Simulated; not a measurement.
# WF2: magnetic states

This session on WF2 sets out to find which magnetic order is lowest.

Program: an electronic-structure code. Level of theory: DFT PBEsol, scalar-relativistic, plane waves, PAW for the base; runs at other levels say so in their headings and inputs. These are calculated values, not measurements.

2 further runs of the same task are left out: 1 for a known fault of the program, 1 that didn't finish. Runs told in other sessions of the task aren't counted.

### Step 1. The system as given

The structure is trigonal, space group P-3m1 (No. 164). Conventional cell: a = 2.753 Å, b = 2.753 Å, c = 6.162 Å, α = 90.00°, β = 90.00°, γ = 120.00°. W (site symmetry -3m) is surrounded by 6 F at 2.19 Å. F (site symmetry 3m) has 3 W at 2.19 Å in its first shell of neighbours.

Coordinates:

```cif
data_structure
_symmetry_space_group_name_H-M 'P 1'
_symmetry_Int_Tables_number 1
_cell_length_a 2.7532
_cell_length_b 2.7532
_cell_length_c 6.1618
_cell_angle_alpha 90.000
_cell_angle_beta 90.000
_cell_angle_gamma 120.000
_cell_volume 40.45
loop_
_atom_site_label
_atom_site_type_symbol
_atom_site_fract_x
_atom_site_fract_y
_atom_site_fract_z
_atom_site_occupancy
W1 W 0.00000 0.00000 0.00000 1
F1 F 0.33333 0.66667 0.24472 1
F2 F 0.66667 0.33333 0.75528 1
```

It is the result of an earlier relaxation at this level (volume 13.48 Å³/atom; gap on the mesh: none (metal)).

This is a hypothetical structure, made by putting the elements on a prototype's sites.

### Step 2. Start: no spin polarisation, with r2SCAN

Input file input.yaml:

```yaml
crystal:
  lattice:
    - [2.7532265928, 0.0, 0.0]
    - [-1.3766132964, 2.3843641717, 0.0]
    - [0.0, 0.0, 6.1617623769]
  atoms:
    - { symbol: W, position: [0.0, 0.0, 0.0] }
    - { symbol: F, position: [0.3333333333, 0.6666666667, 0.2447159061] }
    - { symbol: F, position: [0.6666666667, 0.3333333333, 0.7552840939] }
basis:
  ecutwfc: 500
kpoints:
  mp_grid: { grid: [18, 18, 8] }
hamiltonian:
  xc: r2scan
scf:
  occupations: { method: gaussian, width: 0.1 }
  lower_state_search: "off"
output:
  forces: true
  stress: true
  eigenvalues: true
```

The run is started by

```
dft run input.yaml --threads 1 --pin off --max-ram 2560MiB --backend cpu --events-out ev --progress --plain --runs-dir out
```

Log (excerpt; [...] marks lines left out):

```text
Warning: RAYON_NUM_THREADS=1 ignored (pool sized by the plan → 1); use --threads N
[...]
Pseudopotentials: kind: paw
Pseudopotential: W, paw, valence charge 14, recommended cutoff 500 eV (meta_gga), W.paw
Pseudopotential: F, paw, valence charge 7, recommended cutoff 500 eV (meta_gga), F.paw
Functional definition: r2SCAN
[...]
Crystal: 3 atoms, lattice volume = 40.450 Å³
Basis set: ecut = 500 eV, 983 PW (Γ), exchange–correlation on 96×96×180 points (64 copies of the dense FFT grid, shifted against one another)
Bands: 18, of which v1, the nominal top of the filled ones, is band 14 counted from 1 (13 counted from 0)
Symmetry: 12 space group operations
Space group: P-3m1 (ITA 164), of the structure as read, at distance tolerance 3.4e-5 Å
k-points: 266 of 2592
[...]
SCF iter   1: F=-12015.290348 eV  HF=-12015.183186 eV  |F-HF|=1.07e-1  |Δ(HF+E_count)|=         —  Δρ=1.21e-2  dr2=2.60e-2  dr2_τ=1.58e-1  ethr=1.77e-3  ⟨swp⟩=6.0  Hψ=27076  notcnv=0
[...]
SCF iter   7: F=-12015.300882 eV  HF=-12015.300882 eV  |F-HF|=1.81e-9  |Δ(HF+E_count)|=   1.73e-8  Δρ=5.01e-6  dr2=7.72e-9  dr2_τ=8.35e-10  ethr=3.57e-10  ⟨swp⟩=7.8  Hψ=23908  notcnv=0
[...]
SCF converged after 7 iterations
Free energy (F): -12015.300882 eV
[...]
E sigma→0 (E₀):  -12015.299836 eV
Entropy (-TS):   -0.002091 eV (-0.697 meV/atom)
Fermi energy:    12.026419 eV
[...]
--- Forces (eV/Å), atoms counted from 1 ---
  atom   1  W     -0.00000000    -0.00000000     0.00000000
  atom   2  F     -0.00000000     0.00000000     0.18020094
  atom   3  F      0.00000000    -0.00000000    -0.18020094
[...]
--- Stress (GPa, compression-positive) ---
        0.832336       0.000000       0.000000
        0.000000       0.832336       0.000000
        0.000000       0.000000       1.606073
  P = ⅓ Tr σ = 1.0902 GPa (10.902 kbar)
--- Band table (eV; the first three rows and the last of 266) ---
  k-point 0: bands = ["-66.0377", "-30.2564", "-28.8269", "-28.8269", "-17.2379", "-16.6915", "0.6144", "3.1934", "3.4046", "3.4046", "4.1440", "4.1440", "6.8335", "10.1401", "10.1401", "12.0404", "13.6099", "13.6099"]
[...]
```

It took 7.1 s on 1 thread of AMD EPYC 9R45 (Zen 5), shared host; peak memory 0.64 GiB.

This run gives -4005.0999 eV/atom at zero smearing, pressure 1.09 GPa, largest force 0.180 eV/Å and no gap on the mesh.

### Step 3. Start: large parallel starting moments, with r2SCAN

Changes to input.yaml since step 2:

```diff
@@ -6,3 +6,3 @@
   atoms:
-    - { symbol: W, position: [0.0, 0.0, 0.0] }
+    - { symbol: W, position: [0.0, 0.0, 0.0], spin: 2.5 }
     - { symbol: F, position: [0.3333333333, 0.6666666667, 0.2447159061] }
@@ -22 +22,8 @@
   eigenvalues: true
+  populations: true
+  write_density: true
+  write_potential: true
+  elf: true
+  volumetric_format: npy
+magnetization:
+  spin_polarized: true
```

The run is started by

```
dft run input.yaml --threads 1 --pin off --max-ram 2560MiB --backend cpu --events-out ev --progress --plain --runs-dir out
```

Log (excerpt; [...] marks lines left out):

```text
Warning: RAYON_NUM_THREADS=1 ignored (pool sized by the plan → 1); use --threads N
[...]
[... 4 set-up lines as earlier in the session ...]
[...]
Crystal: 3 atoms, lattice volume = 40.450 Å³
Basis set: ecut = 500 eV, 983 PW (Γ), exchange–correlation on 96×96×180 points (64 copies of the dense FFT grid, shifted against one another)
Bands: 20, of which v1, the nominal top of the filled ones, is band 14 counted from 1 (13 counted from 0)
[... 2 set-up lines as earlier in the session ...]
Magnetic group: BNS 164.85 (UNI 1315), of the structure as read, at distance tolerance 3.4e-5 Å
k-points: 266 of 2592
[...]
Starting moments: Σ|m| = 2.5 μB on 1 of 3 sites
[...]
WARN: the starting moments were not kept: the SCF closed with an absolute magnetisation of 6.3e-6 μB, where they sum to 2.5 μB in size (1 site). That is at most 0.1 of that sum. Measured as dr2_m measures the in/out step, that magnetisation stands 1.6e-11 eV from none, at or under the [...]
Free energy (F): -12015.300882 eV
[...]
E sigma→0 (E₀):  -12015.299836 eV
Entropy (-TS):   -0.002091 eV (-0.697 meV/atom)
Fermi energy:    12.026437 eV
[...]
--- Forces (eV/Å), atoms counted from 1 ---
  atom   1  W     -0.00000000     0.00000000     0.00000000
  atom   2  F      0.00000000     0.00000000     0.18020621
  atom   3  F      0.00000000    -0.00000000    -0.18020621
[...]
--- Stress (GPa, compression-positive) ---
        0.832230       0.000000       0.000000
        0.000000       0.832230       0.000000
        0.000000       0.000000       1.606545
  P = ⅓ Tr σ = 1.0903 GPa (10.903 kbar)
--- Band table (eV; the first three rows and the last of 532) ---
  k-point 0 ↑: bands = ["-66.0376", "-30.2563", "-28.8269", "-28.8269", "-17.2380", "-16.6915", "0.6144", "3.1933", "3.4045", "3.4045", "4.1439", "4.1439", "6.8335", "10.1401", "10.1401", "12.0405", "13.6099", "13.6099", "17.5821", "18.3485"]
[...]
--- Löwdin populations: 3 sites ---
  site symbol       q [e]    m [muB]
     0      W     13.0710    -0.0000
     1      F      7.4116     0.0000
     2      F      7.4116     0.0000
  spilling = 0.003775 (of n_electrons = 28.000000)
```

Wall time 44 s (1 thread of AMD EPYC 9R45 (Zen 5), shared host); peak memory 0.8 GiB.

Site by site:

| atom | Löwdin electrons |
| --- | --- |
| W1 | 13.07 |
| F2 | 7.41 |
| F3 | 7.41 |

Density in a lattice plane of the grid's cell (edges 2.75 and 6.16 Å, at 0.000 of the third edge), which holds W.

Ten even steps from '0' (0.00 e/Å³) to '9' (5.06 e/Å³):
```
9962101269
7521000125
2100000001
0000010000
0000111000
0000000000
0000000000
0000000000
0000000000
0000000000
0000000000
0000000000
0000000000
0000000000
0000111000
0000010000
2100000001
7521000125
9962101269
6983101389
```
Columns run along the first of these edges and rows up along the second, over one cell in 10 and 20 even steps from the bottom left corner. Atoms in the plane (fractional): W at (0.00, 0.00).

ELF in the same plane.

Ten even steps from '0' (0.00) to '9' (0.81):
```
4685343586
9851121158
6411232114
1113666311
0015787510
0014787410
0002565200
0001222100
0000000000
0000000000
0000000000
0001222100
0002565200
0014787410
0015787510
1113666311
6411232114
9851121158
4685343586
0387555783
```
Columns run along the first of these edges and rows up along the second, over one cell in 10 and 20 even steps from the bottom left corner. Atoms in the plane (fractional): W at (0.00, 0.00).

Both are smooth fields of the valence electrons: close to the nuclei they are not physical.

Outside the cores ELF peaks at 0.84 beside F, off the lines to its neighbours, 0.5 Å from F; 0.82 in the shell around F, 0.6 Å from F; 0.50 between the atoms, 1.6 Å from W.

Result: -4005.0999 eV/atom at zero smearing, pressure 1.09 GPa, largest force 0.180 eV/Å and no gap on the mesh. The moments have vanished. The log warns that the starting moments were lost; that the state wasn't tested for a lower one.

### Step 4. Which state is lowest with r2SCAN

All runs keep the base geometry. Energies are extrapolated to zero smearing. The moments by site are integrated in spheres around the atoms, sized by the neighbour distance.

| start | ends | energy above the lowest (meV/atom) | site moments (μB) | gap on the mesh (eV) | pressure (GPa) | CPU time |
| --- | --- | --- | --- | --- | --- | --- |
| no spin | non-magnetic (imposed) | 0.00 | none | metal | 1.1 | 7.1 s |
| large parallel starting moments | non-magnetic | 0.00 | none over 0.05 | metal | 1.1 | 44 s |

### Step 5. Summary of results

| quantity | value |
| --- | --- |
| magnetic state with r2SCAN | non-magnetic from all starts in the table |

All starts in the table with r2SCAN end without moments: as far as tried, the cell is non-magnetic at this level. The runs treat W without spin-orbit coupling. A spin-polarised run here lost its starting moments, which speaks against magnetism, though one start doesn't rule it out.
